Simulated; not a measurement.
# Y3Be: the cost of one run

Program: an electronic-structure code. Level of theory: DFT PBE, scalar-relativistic, plane waves, PAW. These are calculated values, not measurements.

**1. Starting point**

It takes space group Pm-3n (No. 223, cubic). Conventional cell: a = 5.665 Å, b = 5.665 Å, c = 5.665 Å, α = 90.00°, β = 90.00°, γ = 90.00°. Around Y (site symmetry -4m2) lie 2 Y at 2.83 Å and 4 Be at 3.17 Å. Be (site symmetry m-3) is surrounded by 12 Y at 3.17 Å.

Structure file:

```cif
data_structure
_symmetry_space_group_name_H-M 'Pm-3n'
_symmetry_Int_Tables_number 223
_cell_length_a 5.6653
_cell_length_b 5.6653
_cell_length_c 5.6653
_cell_angle_alpha 90.000
_cell_angle_beta 90.000
_cell_angle_gamma 90.000
_cell_volume 181.83
loop_
_atom_site_label
_atom_site_type_symbol
_atom_site_symmetry_multiplicity
_atom_site_Wyckoff_symbol
_atom_site_fract_x
_atom_site_fract_y
_atom_site_fract_z
_atom_site_occupancy
Y1 Y 6 c 0.00000 0.50000 0.25000 1
Be1 Be 2 a 0.00000 0.00000 0.00000 1
```

This is candidate A: A15 type (Pm-3n, No. 223).

(A quick probe on a coarse mesh, which set the mesh and smearing, is not shown.)

**3. Coarse relaxation (candidate A)**

File input.yaml:

```yaml
crystal:
  lattice:
    - [5.6653133317, 0.0, 0.0]
    - [0.0, 5.6653133317, 0.0]
    - [0.0, 0.0, 5.6653133317]
  atoms:
    - { symbol: "Y", position: [0.0, 0.5, 0.25] }
    - { symbol: "Y", position: [0.0, 0.5, 0.75] }
    - { symbol: "Y", position: [0.25, 0.0, 0.5] }
    - { symbol: "Y", position: [0.75, 0.0, 0.5] }
    - { symbol: "Y", position: [0.5, 0.75, 0.0] }
    - { symbol: "Y", position: [0.5, 0.25, 0.0] }
    - { symbol: Be, position: [0.0, 0.0, 0.0] }
    - { symbol: Be, position: [0.5, 0.5, 0.5] }
basis:
  ecutwfc: 420
kpoints:
  mp_grid: { grid: [4, 4, 4] }
hamiltonian:
  xc: pbe
scf:
  occupations: { method: gaussian, width: 0.1 }
  lower_state_search: "off"
output:
  forces: true
  stress: true
  eigenvalues: true
relax:
  adjacent_minimum: "off"
  f_tol: 0.04
  max_steps: 70
  cell: { stress_tol: 0.4 }
```

Started as:

```bash
$ dft run input.yaml --threads 1 --pin off --max-ram 2560MiB --backend cpu --events-out ev --progress --plain --runs-dir out
```

What time and memory should one allow on 1 thread of Arm Neoverse V1, shared host?

About 18 s, with a peak of 0.43 GiB.
